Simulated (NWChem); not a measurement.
# Al2H4F2 (SMILES [F+]1[AlH2-][F+][AlH2-]1) at 4 levels

We compute a comparison of 4 runs (HF/STO-3G, HF/3-21G, B3LYP/6-31G*) of Al2H4F2. 

The calculation is run with NWChem 7.3.0.

### Step 1. The structure to begin with

Al2H4F2 has 8 atoms, charge 0, and is taken as a singlet. SMILES: `[F+]1[AlH2-][F+][AlH2-]1`. Geometry: a GFN2-xTB relaxation, a rough one for these elements and not checked as a minimum.

Bond lengths: F1–Al2 1.822 Å, Al2–F3 1.833 Å, F1–Al4 1.832 Å, F3–Al4 1.822 Å, Al2–H5 1.529 Å, Al2–H6 1.528 Å, Al4–H7 1.529 Å, Al4–H8 1.528 Å. Some angles: F1–Al2–F3 79.8°, Al2–F1–Al4 100.2°, Al2–F3–Al4 100.2°, F1–Al4–F3 79.8°, F1–Al2–H5 109.2°, F1–Al2–H6 109.3°, F3–Al2–H5 108.8°, F3–Al2–H6 108.9°, F1–Al4–H7 108.9°, F1–Al4–H8 109.0°.

### Step 2. Energy and forces at HF/STO-3G (run 1)

File geom.xyz:

```xyz
8

F     -0.710580     0.056820     0.930870
Al     0.111850     1.397850     0.011200
F      0.706170    -0.056230    -0.932650
Al    -0.112580    -1.396820    -0.010170
H     -0.925500     2.141030    -0.831140
H      1.265750     1.950240     0.846730
H      0.928050    -2.136920     0.830230
H     -1.263170    -1.955960    -0.845080
```

File geom.nw:

```
start geom
memory stack 880 mb heap 220 mb global 1100 mb

geometry units angstroms noautosym nocenter noautoz
 load geom.xyz
end

basis spherical bse
 * library STO-3G
end

scf
 thresh 1e-08
 maxiter 80
end

task scf gradient
```

Command:

```
$ nwchem geom.nw > geom.out
```

What it wrote:

```text
[...]
  functions       =    32
[...]
  wavefunction    = RHF
[...]
         Total SCF energy =   -676.637184538853
      One-electron energy =  -1400.561463439985
      Two-electron energy =    498.027541964625
 Nuclear repulsion energy =    225.896736936507
        Time for solution =      2.0s
[...]
                         RHF ENERGY GRADIENTS
    atom               coordinates                        gradient
                 x          y          z           x          y          z
   1 F      -1.342801   0.107374   1.759089   -0.033628   0.003842   0.044081
   2 Al      0.211366   2.641553   0.021165    0.002860   0.044191   0.002310
   3 F       1.334468  -0.106259  -1.762453    0.033386  -0.004065  -0.044312
   4 Al     -0.212745  -2.639607  -0.019219   -0.002892  -0.043845  -0.001849
   5 H      -1.748941   4.045960  -1.570627   -0.020452   0.012228  -0.016702
   6 H       2.391921   3.685419   1.600088    0.022246   0.008411   0.016008
   7 H       1.753760  -4.038193   1.568907    0.020456  -0.012192   0.016441
   8 H      -2.387045  -3.696228  -1.596970   -0.021977  -0.008570  -0.015977
[...]
```

Wall time 3.3 s (1 thread of Intel Xeon Platinum 8259CL at 2.50GHz (Skylake/Cascade Lake), shared host); peak memory 0.099 GiB.

### Step 3. Energy and forces at HF/3-21G (run 2)

File m1.xyz:

```xyz
8
Al2F2H4 hf
F     -0.710580     0.056820     0.930870
Al     0.111850     1.397850     0.011200
F      0.706170    -0.056230    -0.932650
Al    -0.112580    -1.396820    -0.010170
H     -0.925500     2.141030    -0.831140
H      1.265750     1.950240     0.846730
H      0.928050    -2.136920     0.830230
H     -1.263170    -1.955960    -0.845080
```

File run.py:

```python
from ase.io import read
from ase.calculators.nwchem import NWChem

molecule = read('m1.xyz')

calc = NWChem(
    label='m1',
    theory='scf',
    memory='2200 mb',
    basis='3-21G',
    basispar='spherical bse',
    scf={'nopen': '0', 'rhf': None, 'thresh': '1e-08', 'maxiter': '80', 'print': 'low'},
)
molecule.calc = calc

forces = molecule.get_forces()
print(f"energy = {molecule.get_potential_energy():.6f} eV")
print("forces (eV/A):")
for s, f in zip(molecule.symbols, forces):
    print(f"{s:2s} {f[0]:10.5f} {f[1]:10.5f} {f[2]:10.5f}")
```

Command:

```
$ export ASE_NWCHEM_COMMAND="nwchem PREFIX.nwi > PREFIX.nwo"
$ python run.py
```

What it wrote:

```text
energy = -18545.022690 eV
forces (eV/A):
F     0.41883   -0.09153   -0.55094
Al   -0.02432   -0.54009   -0.07107
F    -0.41359    0.10135    0.55628
Al    0.02227    0.53134    0.05687
H    -0.60184    0.46321   -0.47915
H     0.67903    0.35599    0.50095
H     0.60688   -0.46069    0.48877
H    -0.68726   -0.35965   -0.50173
```

The calculator wrote m1.nwi:

```
title "m1"

permanent_dir m1

scratch_dir m1

start m1

geometry units angstrom nocenter noautosym noautoz
  F  -7.1057999999999999e-01 5.6820000000000002e-02 9.3086999999999998e-01
  Al 1.1185000000000000e-01 1.3978500000000000e+00 1.1200000000000000e-02
  F  7.0616999999999996e-01 -5.6230000000000002e-02 -9.3264999999999998e-01
  Al -1.1258000000000000e-01 -1.3968200000000000e+00 -1.0170000000000000e-02
  H  -9.2549999999999999e-01 2.1410300000000002e+00 -8.3113999999999999e-01
  H  1.2657499999999999e+00 1.9502400000000000e+00 8.4672999999999998e-01
  H  9.2805000000000004e-01 -2.1369199999999999e+00 8.3023000000000002e-01
  H  -1.2631699999999999e+00 -1.9559599999999999e+00 -8.4508000000000005e-01
end

memory 2200 mb

basis spherical bse noprint
   * library 3-21G
end

scf
  nopen 0
  rhf
  thresh 1e-08
  maxiter 80
  print low
end

task scf gradient
```

m1.nwo:

```text
Northwest Computational Chemistry Package (NWChem) 7.3.0
             --------------------------------------------------------

           Job information
           ---------------

    nwchem branch   = 7.3.0
    use scalapack   = T
    input           = m1.nwi
    prefix          = m1.
    data base       = m1/m1.db
    status          = startup
    nproc           =        1

           Memory information
           ------------------

[... 5 lines left out ...]
    hardfail = no
[... 112 lines left out ...]
       Final RHF  results
[... 3 lines left out ...]
      One-electron energy =  -1400.765455998941
[... 1 line left out ...]
 Nuclear repulsion energy =    225.896736936506
[... 3 lines left out ...]
                              NWChem Gradients Module
                              -----------------------

                         RHF ENERGY GRADIENTS

    atom               coordinates                        gradient
                 x          y          z           x          y          z
   1 F      -1.342801   0.107374   1.759089   -0.008145   0.001780   0.010714
   2 Al      0.211366   2.641553   0.021165    0.000473   0.010503   0.001382
   3 F       1.334468  -0.106259  -1.762453    0.008043  -0.001971  -0.010818
[... 4 lines of this table left out ...]
   8 H      -2.387045  -3.696228  -1.596970    0.013365   0.006994   0.009757

 Task  times  cpu:        3.0s     wall:        3.0s
 Total times  cpu:        3.0s     wall:        3.0s
```

It took 4.5 s on 1 thread of Intel Xeon Platinum 8259CL at 2.50GHz (Skylake/Cascade Lake), shared host; peak memory 0.1 GiB.

### Step 4. Energy and forces at B3LYP/6-31G(d) (spherical functions) (run 3)

File struct.nw:

```
start struct
title "Al2F2H4 gradient"
memory stack 880 mb heap 220 mb global 1100 mb

geometry noautosym nocenter noautoz
   F    -0.710580    0.056820    0.930870
   Al    0.111850    1.397850    0.011200
   F     0.706170   -0.056230   -0.932650
   Al   -0.112580   -1.396820   -0.010170
   H    -0.925500    2.141030   -0.831140
   H     1.265750    1.950240    0.846730
   H     0.928050   -2.136920    0.830230
   H    -1.263170   -1.955960   -0.845080
end

basis spherical bse
   * library 6-31G*
end

dft
   xc b3lyp
   mult 1
   grid xfine
   convergence energy 1e-08
   maxiter 100
   mulliken
end

task dft gradient
```

Command:

```
$ nwchem struct.nw > struct.out
```

What it wrote:

```text
[...]
          Wavefunction type:  closed shell.
          No. of atoms     :     8
          No. of electrons :    48
[...]
          Charge           :     0
          Spin multiplicity:     1
[...]
          AO basis - number of functions:    72
[...]
              XC Information
              --------------
                         B3LYP Method XC Potential
                     Hartree-Fock (Exact) Exchange  0.200
                        Slater Exchange Functional  0.800 local
                    Becke 1988 Exchange Functional  0.720 non-local
              Lee-Yang-Parr Correlation Functional  0.810
                  VWN I RPA Correlation Functional  0.190 local
[...]
 d= 0,ls=0.0,diis     1   -687.0740001179 -9.13D+02  1.28D-02  5.14D-01     5.7
[...]
 d= 0,ls=0.0,diis     7   -687.1326752017 -7.05D-09  5.63D-07  4.87D-09    30.5
         Total DFT energy =     -687.132675201670
      One electron energy =    -1405.561404686548
           Coulomb energy =      552.518645022407
    Exchange-Corr. energy =      -59.986652474036
 Nuclear repulsion energy =      225.896736936506
[...]
      Total Density - Mulliken Population Analysis
     ---------------------------------------------
    Atom       Charge   Shell Charges
 -----------   ------   -------------------------------------------------------
    1 F    9     9.44   2.00  0.92  3.33  1.04  2.15  0.01
    2 Al  13    12.37   2.00  2.00  5.96  0.79  1.09  0.14  0.17  0.22
    3 F    9     9.44   2.00  0.92  3.33  1.04  2.15  0.01
    4 Al  13    12.37   2.00  2.00  5.96  0.79  1.09  0.14  0.17  0.22
    5 H    1     1.10   0.51  0.59
    6 H    1     1.10   0.51  0.59
    7 H    1     1.10   0.51  0.59
    8 H    1     1.10   0.51  0.59
[...]
  wavefunction    = closed shell
[...]
```

It took 39 s on 1 thread of Intel Xeon Platinum 8259CL at 2.50GHz (Skylake/Cascade Lake), shared host; peak memory 0.14 GiB.

### Step 5. Energy and gradient at B3LYP/6-31G(d) (Cartesian functions) (run 4)

File run.xyz:

```xyz
8

F     -0.710580     0.056820     0.930870
Al     0.111850     1.397850     0.011200
F      0.706170    -0.056230    -0.932650
Al    -0.112580    -1.396820    -0.010170
H     -0.925500     2.141030    -0.831140
H      1.265750     1.950240     0.846730
H      0.928050    -2.136920     0.830230
H     -1.263170    -1.955960    -0.845080
```

File run.py:

```python
from ase.io import read
from ase.calculators.nwchem import NWChem

molecule = read('run.xyz')

calc = NWChem(
    label='run',
    theory='dft',
    memory='2200 mb',
    basis='6-31G*',
    dft={'xc': 'b3lyp', 'mult': '1', 'grid': 'xfine', 'convergence': 'energy 1e-08', 'iterations': '100', 'mulliken': None},
)
molecule.calc = calc

forces = molecule.get_forces()
print("Total energy (eV):", round(molecule.get_potential_energy(), 6))
print("forces (eV/A):")
for s, f in zip(molecule.symbols, forces):
    print(f"{s:2s} {f[0]:10.5f} {f[1]:10.5f} {f[2]:10.5f}")
print("dipole (e A):", molecule.get_dipole_moment().round(4))
```

Command:

```
$ export ASE_NWCHEM_COMMAND="nwchem PREFIX.nwi > PREFIX.nwo"
$ python run.py
```

What it wrote:

```text
Total energy (eV): -18697.96555
forces (eV/A):
F    -0.27007   -0.02741    0.35286
Al   -0.02041   -0.45982   -0.06166
F     0.27182    0.03625   -0.34936
Al    0.02139    0.45169    0.05091
H    -0.48959    0.43318   -0.39245
H     0.56292    0.34617    0.41282
H     0.49427   -0.43153    0.40078
H    -0.57027   -0.34854   -0.41390
dipole (e A): [-0.0009  0.0022  0.0013]
```

The calculator wrote run.nwi:

```
title "run"

permanent_dir run

scratch_dir run

start run

geometry units angstrom nocenter noautosym noautoz
  F  -7.1057999999999999e-01 5.6820000000000002e-02 9.3086999999999998e-01
  Al 1.1185000000000000e-01 1.3978500000000000e+00 1.1200000000000000e-02
  F  7.0616999999999996e-01 -5.6230000000000002e-02 -9.3264999999999998e-01
  Al -1.1258000000000000e-01 -1.3968200000000000e+00 -1.0170000000000000e-02
  H  -9.2549999999999999e-01 2.1410300000000002e+00 -8.3113999999999999e-01
  H  1.2657499999999999e+00 1.9502400000000000e+00 8.4672999999999998e-01
  H  9.2805000000000004e-01 -2.1369199999999999e+00 8.3023000000000002e-01
  H  -1.2631699999999999e+00 -1.9559599999999999e+00 -8.4508000000000005e-01
end

memory 2200 mb

basis noprint
   * library 6-31G*
end

dft
  xc b3lyp
  mult 1
  grid xfine
  convergence energy 1e-08
  iterations 100
  mulliken
end

task dft gradient
```

run.nwo:

```text
Northwest Computational Chemistry Package (NWChem) 7.3.0
             --------------------------------------------------------

           Job information
           ---------------

    nwchem branch   = 7.3.0
    use scalapack   = T
    input           = run.nwi
    prefix          = run.
    data base       = run/run.db
    status          = startup
    nproc           =        1

           Memory information
           ------------------

[... 5 lines left out ...]
    hardfail = no
[... 106 lines left out ...]
  convergence criterion.
[... 42 lines left out ...]
          Spatial weights used:  Erf1
[... 32 lines left out ...]
 1-e energy   =   -1403.294639
[... 39 lines left out ...]
           Coulomb energy =      552.430227808379
[... 609 lines left out ...]
          Convergence on density requested:  1.00D-05
[... 28 lines left out ...]
          total energy or number of iterations.
[... 36 lines left out ...]
                 ----------------------------------------
                 |  Time  |  1-e(secs)   |  2-e(secs)   |
                 ----------------------------------------
                 |  CPU   |       0.01   |       3.16   |
                 ----------------------------------------
                 |  WALL  |       0.01   |       3.16   |
                 ----------------------------------------

 Task  times  cpu:       37.7s     wall:       37.7s
 Total times  cpu:       37.7s     wall:       37.7s
```

Wall time 39 s (1 thread of Intel Xeon Platinum 8259CL at 2.50GHz (Skylake/Cascade Lake), shared host); peak memory 0.15 GiB.

### Step 6. The series

| run | level | iteration cap | module | energy (Eh) | dipole moment (D) | HOMO energy (eV) | LUMO energy (eV) | wall time |
| --- | --- | --- | --- | --- | --- | --- | --- | --- |
| 1 | HF/STO-3G | 80 | scf | -676.637185 | 0.02 | -9.27 | 11.14 | 3.3 s |
| 2 | HF/3-21G | 80 | scf | -681.517019 | – | – | – | 4.5 s |
| 3 | B3LYP/6-31G* (spherical functions) | 100 | dft | -687.132675 | 0.01 | -8.39 | -0.66 | 39 s |
| 4 | B3LYP/6-31G* (Cartesian functions) | 100 | dft | -687.137566 | 0.01 | -8.38 | -0.68 | 39 s |

### Step 7. What came out

| quantity | value |
| --- | --- |
| run 4: total energy | -687.13757 Eh |
| run 4: dipole moment | 0.01 D |
| run 4: HOMO energy | -8.38 eV |
| run 4: LUMO energy | -0.68 eV |
| run 4: HOMO–LUMO gap | 7.70 eV |
| run 4: largest force on an atom | 0.786 eV/Å |

**Reading.** Over runs 1, 3, 4 the HOMO–LUMO gap runs from 7.70 eV (B3LYP/6-31G*) to 20.42 eV (HF/STO-3G). The two ends differ in method and basis. In run 1 the basis is minimal, so the values are rough. All runs together took 86 s, the longest 39 s.
